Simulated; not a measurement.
**F3HSi: molecular dynamics**

Aim: follow the molecule's vibrations and see whether its bonds hold. The start is relaxed first. Runs: 150 steps of 0.5 fs at constant energy, with velocities drawn for 2000 K; 150 steps of 0.5 fs under a Langevin thermostat at 400 K. SMILES of the start: F[SiH](F)F.

Program: an electronic-structure code. Level of theory: RKS PBE0-D4/def2-SVP. These are calculated values, not measurements.

### 1 The starting structure

Bond lengths: Si1–H2 1.460 Å, Si1–F3 1.590 Å, Si1–F4 1.589 Å, Si1–F5 1.589 Å. Angles: H2–Si1–F3 109.5°, H2–Si1–F4 109.5°, H2–Si1–F5 109.5°, F3–Si1–F4 109.5°, F3–Si1–F5 109.5°, F4–Si1–F5 109.5°.

Structure file:

```xyz
5

Si    0.0000    0.0000    0.0000
H     0.0000    0.0000    1.4600
F     1.4994    0.0000   -0.5295
F    -0.7489    1.2974   -0.5295
F    -0.7489   -1.2974   -0.5295
```

### 2 Relaxing the start

input.yaml

```yaml
crystal:
  periodic: [false, false, false]
  atoms:
    - { symbol: Si, position_ang: [0.0, 0.0, 0.0] }
    - { symbol: H, position_ang: [0.0, 0.0, 1.46] }
    - { symbol: F, position_ang: [1.4994, 0.0, -0.5295] }
    - { symbol: F, position_ang: [-0.7489, 1.2974, -0.5295] }
    - { symbol: F, position_ang: [-0.7489, -1.2974, -0.5295] }
basis:
  gaussian: { orbitals: def2-SVP }
hamiltonian:
  xc: pbe0
  dispersion: d4
relax:
  f_tol: 0.02
  max_steps: 40
output:
  orbitals: {}
```

Command:

```bash
$ dft run input.yaml --threads 1 --pin off --max-ram 2048MiB --backend cpu --events-out ev --progress --plain --runs-dir out
```

Log, shortened:

```text
Warning: RAYON_NUM_THREADS=1 ignored (pool sized by the plan → 1); use --threads N
[...]
Functional definition: PBE0
[...]
636 factors; integrals over basis functions are off by at most 6.6e-4 eV
[...]
mean field -16029.28260442 eV, -589.0652706743 hartree, gradient 3.6e-5 eV, S^2 0.000000; 0 other end points of the search recorded, 0 dependent functions left out
[...]
reference -16029.28262250 eV, -589.0652713387 hartree; 21, 21 occupied and 44, 44 virtual orbitals, 636 factors
relax step   1: F+E_penalty+E_count = -16029.34129277 eV  Δ(F+E_penalty+E_count) = +0.000e0 eV  max|allowed force component| = 7.363e-1 eV/Å  Δτ_max = 0.0000 Å  (22 SCF iters, accepted)
[...]
relax step   3: F+E_penalty+E_count = -16029.35833647 eV  Δ(F+E_penalty+E_count) = -4.022e-3 eV  max|allowed force component| = 2.316e-2 eV/Å  Δτ_max = 0.0119 Å  (26 SCF iters, accepted)
[...]
relax step   4: F+E_penalty+E_count = -16029.35834381 eV  Δ(F+E_penalty+E_count) = -7.334e-6 eV  max|allowed force component| = 9.583e-4 eV/Å  Δτ_max = 0.0005 Å  (17 SCF iters, accepted)
636 factors; integrals over basis functions are off by at most 6.8e-4 eV
mean field -16029.29965531 eV, -589.0658972829 hartree, gradient 2.2e-5 eV, S^2 0.000000; 1 other end points of the search recorded, 0 dependent functions left out
[...]
reference -16029.29967333 eV, -589.0658979454 hartree; 21, 21 occupied and 44, 44 virtual orbitals, 636 factors
Total energy: -16029.35836183 eV, -589.0680547081 hartree
Atom 0 at     0.000308    -0.000000     0.023545 Å, force     0.000229     0.000000     0.000734 eV/Å
Atom 1 at     0.000106    -0.000000     1.489562 Å, force     0.000044    -0.000000    -0.000561 eV/Å
Atom 2 at     1.493683     0.000000    -0.547020 Å, force     0.000958     0.000000     0.000041 eV/Å
Atom 3 at    -0.746249     1.293249    -0.547293 Å, force    -0.000616     0.000827    -0.000107 eV/Å
Atom 4 at    -0.746249    -1.293249    -0.547293 Å, force    -0.000616    -0.000827    -0.000107 eV/Å
Dipole moment:    -0.000061     0.000000     0.310021 e Å
```

Wall time 6.5 s (1 thread of Arm Neoverse V2, shared host); peak memory 0.1 GiB.

Step by step:

| step | energy from step 1 (eV) | largest force component (eV/Å) |
| --- | --- | --- |
| 1 | 0.0000 | 0.7363 |
| 2 | -0.0130 | 0.4300 |
| 3 | -0.0170 | 0.0232 |
| 4 | -0.0171 | 0.0010 |

Step 1 is the start.

After: Bond lengths: Si1–H2 1.466 Å, Si1–F3 1.599 Å, Si1–F4 1.599 Å, Si1–F5 1.599 Å. Angles: H2–Si1–F3 110.9°, H2–Si1–F4 110.9°, H2–Si1–F5 110.9°, F3–Si1–F4 108.0°, F3–Si1–F5 108.0°, F4–Si1–F5 108.0°.

### 3 Run 1

150 steps of 0.5 fs at constant energy, with velocities drawn for 2000 K, from the relaxed start.

input.yaml

```yaml
crystal:
  periodic: [false, false, false]
  atoms:
    - { symbol: Si, position_ang: [0.000308, 0.0, 0.023545] }
    - { symbol: H, position_ang: [0.000106, 0.0, 1.489562] }
    - { symbol: F, position_ang: [1.493683, 0.0, -0.54702] }
    - { symbol: F, position_ang: [-0.746249, 1.293249, -0.547293] }
    - { symbol: F, position_ang: [-0.746249, -1.293249, -0.547293] }
basis:
  gaussian: { orbitals: def2-SVP }
hamiltonian:
  xc: pbe0
  dispersion: d4
md:
  timestep: 0.5
  n_steps: 150
  ensemble: nve
  temperature: 2000.0
  initial_velocities: maxwell_boltzmann
  seed: 123159
```

Command:

```bash
$ dft run input.yaml --threads 1 --pin off --max-ram 2048MiB --backend cpu --events-out ev --progress --plain --runs-dir out
```

Log, shortened:

```text
Warning: RAYON_NUM_THREADS=1 ignored (pool sized by the plan → 1); use --threads N
[...]
[... 1 set-up line as earlier in the session ...]
[...]
633 factors; integrals over basis functions are off by at most 6.8e-4 eV
[...]
mean field -16029.29965402 eV, -589.0658972358 hartree, gradient 3.6e-5 eV, S^2 0.000000; 0 other end points of the search recorded, 0 dependent functions left out
[...]
reference -16029.29967205 eV, -589.0658978982 hartree; 21, 21 occupied and 44, 44 virtual orbitals, 633 factors
md step     0: t =     0.00 fs  T =  2000.0 K  F+E_penalty+E_count = -16029.35834253 eV  E_kin = 0.775560 eV  conserved = -16028.58278253 eV  (22 SCF iters)
[...]
md step    19: t =     9.50 fs  T =  1005.9 K  F+E_penalty+E_count = -16028.97189231 eV  E_kin = 0.390072 eV  conserved = -16028.58182022 eV  (22 SCF iters, 3 dispersion substeps)
[...]
md step    38: t =    19.00 fs  T =   433.0 K  F+E_penalty+E_count = -16028.75024628 eV  E_kin = 0.167910 eV  conserved = -16028.58233590 eV  (27 SCF iters, 3 dispersion substeps)
[...]
md step    57: t =    28.50 fs  T =   658.2 K  F+E_penalty+E_count = -16028.83771560 eV  E_kin = 0.255252 eV  conserved = -16028.58246360 eV  (27 SCF iters, 3 dispersion substeps)
[...]
md step    74: t =    37.00 fs  T =  1440.0 K  F+E_penalty+E_count = -16029.14045864 eV  E_kin = 0.558406 eV  conserved = -16028.58205269 eV  (22 SCF iters, 3 dispersion substeps)
md step    75: t =    37.50 fs  T =  1434.2 K  F+E_penalty+E_count = -16029.13810442 eV  E_kin = 0.556135 eV  conserved = -16028.58196958 eV  (22 SCF iters, 3 dispersion substeps)
```

### 4 More of the same log: dynamics from the start

Output, continued, shortened:

```text
md step    76: t =    38.00 fs  T =  1435.9 K  F+E_penalty+E_count = -16029.13874231 eV  E_kin = 0.556816 eV  conserved = -16028.58192660 eV  (22 SCF iters, 3 dispersion substeps)
[...]
md step    94: t =    47.00 fs  T =  1481.6 K  F+E_penalty+E_count = -16029.15694959 eV  E_kin = 0.574520 eV  conserved = -16028.58242951 eV  (23 SCF iters, 3 dispersion substeps)
[...]
md step   112: t =    56.00 fs  T =   857.7 K  F+E_penalty+E_count = -16028.91506659 eV  E_kin = 0.332601 eV  conserved = -16028.58246580 eV  (23 SCF iters, 3 dispersion substeps)
[...]
md step   130: t =    65.00 fs  T =   712.7 K  F+E_penalty+E_count = -16028.85832643 eV  E_kin = 0.276376 eV  conserved = -16028.58195042 eV  (23 SCF iters, 3 dispersion substeps)
[...]
md step   148: t =    74.00 fs  T =   990.2 K  F+E_penalty+E_count = -16028.96580352 eV  E_kin = 0.383962 eV  conserved = -16028.58184162 eV  (23 SCF iters, 3 dispersion substeps)
[...]
md step   149: t =    74.50 fs  T =  1021.0 K  F+E_penalty+E_count = -16028.97793017 eV  E_kin = 0.395917 eV  conserved = -16028.58201300 eV  (27 SCF iters, 3 dispersion substeps)
[...]
md step   150: t =    75.00 fs  T =  1059.2 K  F+E_penalty+E_count = -16028.99293139 eV  E_kin = 0.410719 eV  conserved = -16028.58221289 eV  (23 SCF iters, 3 dispersion substeps)
Total energy: -16028.99294890 eV, -589.0546260304 hartree
Atom 0 at     0.086355     0.050469    -0.035980 Å, force    -3.353455     0.614783     0.099620 eV/Å
Atom 1 at     0.176422     0.140306     1.376955 Å, force    -0.004389     0.081883     1.140822 eV/Å
Atom 2 at     1.560217    -0.129324    -0.511500 Å, force     1.316164     0.337565    -1.185742 eV/Å
Atom 3 at    -0.933124     1.262614    -0.508823 Å, force     1.749944    -0.774032     0.025868 eV/Å
Atom 4 at    -0.762464    -1.215342    -0.527314 Å, force     0.291736    -0.260199    -0.080569 eV/Å
Dipole moment:     0.184773     0.064136     0.186637 e Å
```

Run time: 3.3 min. Hardware: 1 thread of Arm Neoverse V2, shared host; peak memory 0.1 GiB.

### 5 What the atoms did

One step in 6; energies are changes from step 0:

| time (fs) | T (K) | potential energy change (meV/atom) | total energy change (meV/atom) |
| --- | --- | --- | --- |
| 0.0 | 2000 | 0.0 | 0.00 |
| 3.0 | 1708 | 22.9 | 0.18 |
| 6.0 | 1503 | 38.6 | 0.05 |
| 9.0 | 1067 | 72.6 | 0.18 |
| 12.0 | 895 | 85.8 | 0.13 |
| 15.0 | 731 | 98.5 | 0.07 |
| 18.0 | 441 | 121.1 | 0.16 |
| 21.0 | 336 | 129.2 | 0.09 |
| 24.0 | 162 | 142.8 | 0.22 |
| 27.0 | 490 | 117.2 | 0.09 |
| 30.0 | 754 | 96.8 | 0.16 |
| 33.0 | 1224 | 60.2 | 0.06 |
| 36.0 | 1460 | 42.0 | 0.09 |
| 39.0 | 1468 | 41.5 | 0.16 |
| 42.0 | 1602 | 30.9 | 0.04 |
| 45.0 | 1421 | 45.1 | 0.20 |
| 48.0 | 1494 | 39.2 | 0.02 |
| 51.0 | 1173 | 64.3 | 0.16 |
| 54.0 | 939 | 82.5 | 0.14 |
| 57.0 | 759 | 96.3 | 0.09 |
| 60.0 | 550 | 112.7 | 0.21 |
| 63.0 | 721 | 99.3 | 0.08 |
| 66.0 | 736 | 98.2 | 0.19 |
| 69.0 | 1007 | 77.1 | 0.08 |
| 72.0 | 1018 | 76.3 | 0.13 |
| 75.0 | 1059 | 73.1 | 0.11 |

time (fs), T (K) and a bar:
```
      0.0       2000 ##############################
      3.5       1661 ########################
      6.5       1446 #####################
     10.0        959 #############
     13.0        887 ############
     16.5        531 ######
     19.5        425 ####
     23.0        173 
     26.0        345 ###
     29.5        722 #########
     32.5       1126 ################
     36.0       1460 #####################
     39.0       1468 #####################
     42.5       1587 #######################
     45.5       1420 ####################
     49.0       1434 #####################
     52.0       1054 ##############
     55.5        889 ############
     58.5        585 #######
     62.0        687 ########
     65.0        713 #########
     68.5        958 #############
     71.5       1047 ##############
     75.0       1059 ###############
```

### 6 Frames from the trajectory

Extended XYZ, with forces in eV/Å:

```xyz
5
time_fs=9.5 T=1006 dE=0.3865
Si   -0.006   -0.036    0.098   -2.499    1.248    0.575
H    -0.227    0.044    1.622    0.564   -0.284   -1.288
F     1.371    0.064   -0.599    2.883   -0.459   -0.158
F    -0.634    1.281   -0.589   -0.673   -0.011    0.559
F    -0.714   -1.294   -0.570   -0.274   -0.494    0.312
5
time_fs=19.0 T=433 dE=0.6081
Si   -0.064   -0.039    0.149    1.787    0.383   -3.519
H    -0.129   -0.085    1.575   -0.002    0.023    0.750
F     1.354    0.105   -0.648    0.586   -1.020    1.467
F    -0.556    1.272   -0.607   -1.866    0.849    0.720
F    -0.695   -1.314   -0.577   -0.506   -0.235    0.584
5
time_fs=28.0 T=613 dE=0.5380
Si   -0.079   -0.032    0.126    2.652   -0.362   -2.538
H    -0.016   -0.172    1.576   -0.234    0.248    0.114
F     1.371    0.103   -0.640   -0.036   -0.926    1.351
F    -0.555    1.296   -0.595   -1.896    0.829    0.593
F    -0.696   -1.343   -0.562   -0.486    0.212    0.480
5
time_fs=37.5 T=1434 dE=0.2202
Si   -0.029   -0.030    0.034   -1.280    0.599    1.421
H    -0.053   -0.081    1.581   -0.007    0.120   -1.415
F     1.400    0.063   -0.580    1.969   -0.383   -0.422
F    -0.634    1.352   -0.556   -0.543   -0.739    0.425
F    -0.718   -1.366   -0.526   -0.139    0.402   -0.009
5
time_fs=47.0 T=1482 dE=0.2014
Si   -0.006   -0.010   -0.054   -1.222    0.903    0.427
H    -0.105    0.073    1.363    0.173   -0.180    1.082
F     1.502    0.003   -0.530    0.410   -0.102   -0.551
F    -0.738    1.378   -0.501    0.423   -1.193   -0.476
F    -0.747   -1.369   -0.490    0.216    0.573   -0.481
5
time_fs=56.0 T=858 dE=0.4433
Si   -0.014    0.030   -0.103    1.986   -0.815    1.937
H    -0.018    0.082    1.365    0.113   -0.083    0.068
F     1.614   -0.057   -0.506   -2.653    0.337   -0.227
F    -0.824    1.357   -0.466    0.246   -0.191   -1.087
F    -0.766   -1.349   -0.475    0.308    0.752   -0.691
5
time_fs=65.5 T=719 dE=0.4976
Si    0.026    0.052   -0.100    1.101   -0.917    3.005
H     0.166    0.032    1.440   -0.321    0.226   -1.228
F     1.627   -0.106   -0.494   -2.045    0.606   -0.622
F    -0.900    1.321   -0.474    0.907   -0.502   -0.616
F    -0.772   -1.294   -0.489    0.358    0.588   -0.539
5
time_fs=75.0 T=1059 dE=0.3654
Si    0.086    0.051   -0.036   -3.353    0.615    0.100
H     0.176    0.140    1.377   -0.004    0.082    1.141
F     1.560   -0.129   -0.511    1.316    0.338   -1.186
F    -0.933    1.263   -0.509    1.750   -0.774    0.026
F    -0.762   -1.215   -0.527    0.292   -0.260   -0.081
```

On run 1: The temperature starts at 2000 K and averages 1074 K in the second half, where it ranges from 539 to 1602 K; a mean near half the start is what vibrations about a minimum give, since they share energy equally between motion and strain. The total energy strays from its start by at most 0.23 meV/atom, 0.3 % of the mean kinetic energy, which is good for a step of 0.5 fs. No bond forms or breaks.

### 7 Run 2

150 steps of 0.5 fs under a Langevin thermostat at 400 K, starting from the last frame of an earlier run, with new velocities. H is given a mass of 2.014 u.

input.yaml

```yaml
crystal:
  periodic: [false, false, false]
  atoms:
    - { symbol: Si, position_ang: [0.086355, 0.050469, -0.03598] }
    - { symbol: H, position_ang: [0.176422, 0.140306, 1.376955] }
    - { symbol: F, position_ang: [1.560217, -0.129324, -0.5115] }
    - { symbol: F, position_ang: [-0.933124, 1.262614, -0.508823] }
    - { symbol: F, position_ang: [-0.762464, -1.215342, -0.527314] }
basis:
  gaussian: { orbitals: def2-SVP }
hamiltonian:
  xc: pbe0
  dispersion: d4
md:
  timestep: 0.5
  n_steps: 150
  ensemble: nvt_langevin
  temperature: 400.0
  initial_velocities: maxwell_boltzmann
  seed: 277897
  friction: 0.001
  masses: [{ species: H, mass: 2.014 }]
```

Command:

```bash
$ dft run input.yaml --threads 1 --pin off --max-ram 2048MiB --backend cpu --events-out ev --progress --plain --runs-dir out
```

Log, shortened:

```text
Warning: RAYON_NUM_THREADS=1 ignored (pool sized by the plan → 1); use --threads N
[...]
[... 1 set-up line as earlier in the session ...]
[...]
633 factors; integrals over basis functions are off by at most 6.1e-4 eV
[...]
mean field -16028.93450120 eV, -589.0524781170 hartree, gradient 3.1e-5 eV, S^2 0.000000; 0 other end points of the search recorded, 0 dependent functions left out
[...]
reference -16028.93451885 eV, -589.0524787656 hartree; 21, 21 occupied and 44, 44 virtual orbitals, 633 factors
md step     0: t =     0.00 fs  T =   320.0 K  F+E_penalty+E_count = -16028.99293906 eV  E_kin = 0.206816 eV  (21 SCF iters)
[...]
md step    19: t =     9.50 fs  T =   381.0 K  F+E_penalty+E_count = -16029.02536210 eV  E_kin = 0.246224 eV  (27 SCF iters)
[...]
md step    38: t =    19.00 fs  T =   507.6 K  F+E_penalty+E_count = -16029.14813303 eV  E_kin = 0.328086 eV  (28 SCF iters)
[...]
md step    57: t =    28.50 fs  T =   611.7 K  F+E_penalty+E_count = -16029.23512791 eV  E_kin = 0.395372 eV  (28 SCF iters)
[...]
md step    74: t =    37.00 fs  T =   688.5 K  F+E_penalty+E_count = -16029.27638271 eV  E_kin = 0.444968 eV  (26 SCF iters)
md step    75: t =    37.50 fs  T =   684.7 K  F+E_penalty+E_count = -16029.27366949 eV  E_kin = 0.442501 eV  (27 SCF iters)
```

### 8 More of the same log: dynamics from the last frame of an earlier run

The log, continued, shortened:

```text
md step    76: t =    38.00 fs  T =   680.3 K  F+E_penalty+E_count = -16029.27019804 eV  E_kin = 0.439676 eV  (27 SCF iters)
[...]
md step    94: t =    47.00 fs  T =   361.7 K  F+E_penalty+E_count = -16029.06955729 eV  E_kin = 0.233792 eV  (21 SCF iters)
[...]
md step   112: t =    56.00 fs  T =   363.7 K  F+E_penalty+E_count = -16029.07539759 eV  E_kin = 0.235082 eV  (27 SCF iters)
[...]
md step   130: t =    65.00 fs  T =   413.0 K  F+E_penalty+E_count = -16029.12250328 eV  E_kin = 0.266893 eV  (26 SCF iters)
[...]
md step   148: t =    74.00 fs  T =   552.6 K  F+E_penalty+E_count = -16029.22554746 eV  E_kin = 0.357155 eV  (24 SCF iters)
[...]
md step   149: t =    74.50 fs  T =   560.9 K  F+E_penalty+E_count = -16029.22954312 eV  E_kin = 0.362534 eV  (25 SCF iters)
[...]
md step   150: t =    75.00 fs  T =   563.1 K  F+E_penalty+E_count = -16029.23239289 eV  E_kin = 0.363908 eV  (22 SCF iters)
Total energy: -16029.23241044 eV, -589.0634260796 hartree
Atom 0 at     0.036671    -0.021635     0.000860 Å, force    -0.791327    -0.203514    -0.327859 eV/Å
Atom 1 at     0.284581     0.084067     1.415579 Å, force     0.118470    -0.218684     0.588375 eV/Å
Atom 2 at     1.330613     0.466529    -0.793091 Å, force     0.254780    -0.531933    -0.279884 eV/Å
Atom 3 at    -1.054425     1.092678    -0.390942 Å, force    -0.169784    -0.517305    -0.055887 eV/Å
Atom 4 at    -0.479991    -1.528816    -0.383641 Å, force     0.587861     1.471436     0.075255 eV/Å
Dipole moment:     0.069996    -0.063374     0.258111 e Å
```

It took 3.4 min on 1 thread of Arm Neoverse V2, shared host; peak memory 0.1 GiB.

### 9 What the atoms did

One step in 11; energies are changes from step 0:

| time (fs) | T (K) | potential energy change (meV/atom) |
| --- | --- | --- |
| 0.0 | 320 | 0.0 |
| 5.5 | 431 | -14.2 |
| 11.0 | 338 | -4.6 |
| 16.5 | 438 | -19.9 |
| 22.0 | 616 | -44.6 |
| 27.5 | 629 | -49.4 |
| 33.0 | 669 | -52.5 |
| 38.5 | 668 | -54.6 |
| 44.0 | 480 | -33.0 |
| 49.5 | 314 | -8.2 |
| 55.0 | 370 | -15.5 |
| 60.5 | 423 | -22.5 |
| 66.0 | 408 | -25.8 |
| 71.5 | 507 | -39.0 |
| 75.0 | 563 | -47.9 |

time (fs), T (K) and a bar:
```
      0.0        320 
      3.5        405 #######
      6.5        427 ########
     10.0        360 ###
     13.0        353 ###
     16.5        438 #########
     19.5        532 ################
     23.0        639 ########################
     26.0        637 ########################
     29.5        628 #######################
     32.5        659 ##########################
     36.0        716 ##############################
     39.0        653 #########################
     42.5        535 ################
     45.5        422 ########
     49.0        317 
     52.0        340 ##
     55.5        371 ####
     58.5        390 #####
     62.0        421 ########
     65.0        413 #######
     68.5        421 ########
     71.5        507 ##############
     75.0        563 ##################
```

### 10 Snapshots as a file

Positions (Å) and forces (eV/Å):

```xyz
5
time_fs=9.5 T=381 dE=-0.0324
Si    0.040    0.069   -0.064    1.296   -1.510    2.774
H     0.165    0.236    1.437   -0.102   -0.297   -0.753
F     1.573   -0.073   -0.542   -0.685    0.541   -0.580
F    -0.938    1.214   -0.461   -0.514    1.562   -1.238
F    -0.701   -1.266   -0.517    0.006   -0.296   -0.202
5
time_fs=19.0 T=508 dE=-0.1552
Si    0.015    0.046   -0.024    1.707   -0.685   -0.237
H     0.135    0.240    1.388    0.054   -0.266    0.902
F     1.559    0.001   -0.598   -1.659    0.436    0.126
F    -0.952    1.223   -0.457   -0.030    0.495   -0.826
F    -0.641   -1.325   -0.517   -0.072    0.020    0.035
5
time_fs=28.0 T=611 dE=-0.2443
Si    0.028    0.005    0.024   -0.984    1.276   -0.097
H     0.111    0.134    1.521   -0.004   -0.284   -0.727
F     1.484    0.089   -0.649   -0.327    0.236    0.128
F    -0.956    1.246   -0.485    1.333   -1.561    0.410
F    -0.590   -1.378   -0.516   -0.018    0.333    0.286
5
time_fs=37.5 T=685 dE=-0.2807
Si    0.014   -0.008    0.066   -1.020    0.049   -1.572
H     0.104   -0.076    1.504    0.063    0.175    0.480
F     1.388    0.192   -0.702    0.752    0.115    0.106
F    -0.905    1.210   -0.500    0.301   -0.795    0.667
F    -0.547   -1.412   -0.499   -0.096    0.456    0.318
5
time_fs=47.0 T=362 dE=-0.0766
Si   -0.019   -0.017    0.079    2.020   -1.734    0.055
H     0.141   -0.221    1.550   -0.100    0.552   -0.466
F     1.322    0.300   -0.747    0.593   -0.360    0.561
F    -0.854    1.154   -0.491   -2.120    1.650   -0.100
F    -0.518   -1.431   -0.467   -0.392   -0.108   -0.050
5
time_fs=56.0 T=364 dE=-0.0825
Si   -0.007   -0.055    0.083    1.065    1.179   -1.461
H     0.174   -0.171    1.512    0.034    0.248    0.451
F     1.287    0.390   -0.775    0.582   -0.819    0.642
F    -0.886    1.148   -0.486   -1.279    0.018    0.634
F    -0.504   -1.461   -0.434   -0.402   -0.626   -0.266
5
time_fs=65.5 T=414 dE=-0.1291
Si    0.033   -0.058    0.049   -1.580    1.355   -0.148
H     0.218   -0.015    1.535    0.001   -0.131   -0.637
F     1.281    0.447   -0.785    1.143   -0.619   -0.137
F    -0.974    1.144   -0.458    0.089   -1.376    0.792
F    -0.500   -1.514   -0.409    0.347    0.770    0.130
5
time_fs=75.0 T=563 dE=-0.2395
Si    0.037   -0.022    0.001   -0.791   -0.203   -0.328
H     0.285    0.084    1.416    0.118   -0.219    0.588
F     1.331    0.467   -0.793    0.255   -0.532   -0.280
F    -1.054    1.093   -0.391   -0.170   -0.517   -0.056
F    -0.480   -1.529   -0.384    0.588    1.471    0.075
```

Reading of run 2. Against a set 400 K the second half averages 445 K with a spread of 96 K. The bonds all hold.

### 11 Summary of results

| quantity | value |
| --- | --- |
| relaxation of the start | 3 moves, 0.017 eV lower |
| run 1: length | 150 steps of 0.5 fs |
| run 1: temperature, first and last step | 2000 and 1059 K |
| run 1: temperature, second half | mean 1074 K, from 539 to 1602 K |
| run 1: potential energy, second half | +72 meV/atom from this run's first step |
| run 1: largest change of the total energy | 0.23 meV/atom |
| run 1: bonds formed or broken | 0 |
| run 2: length | 150 steps of 0.5 fs |
| run 2: temperature, first and last step | 320 and 563 K |
| run 2: temperature, second half | mean 445 K, from 314 to 685 K |
| run 2: potential energy, second half | -28 meV/atom from this run's first step |
| run 2: bonds formed or broken | 0 |

Mean temperatures of the second halves: 1074 K, 445 K. No bond formed or broke in any run. Averages from a run of 75 fs with 5 atoms are rough. The nuclei move classically, without zero-point motion, which matters most for hydrogen.
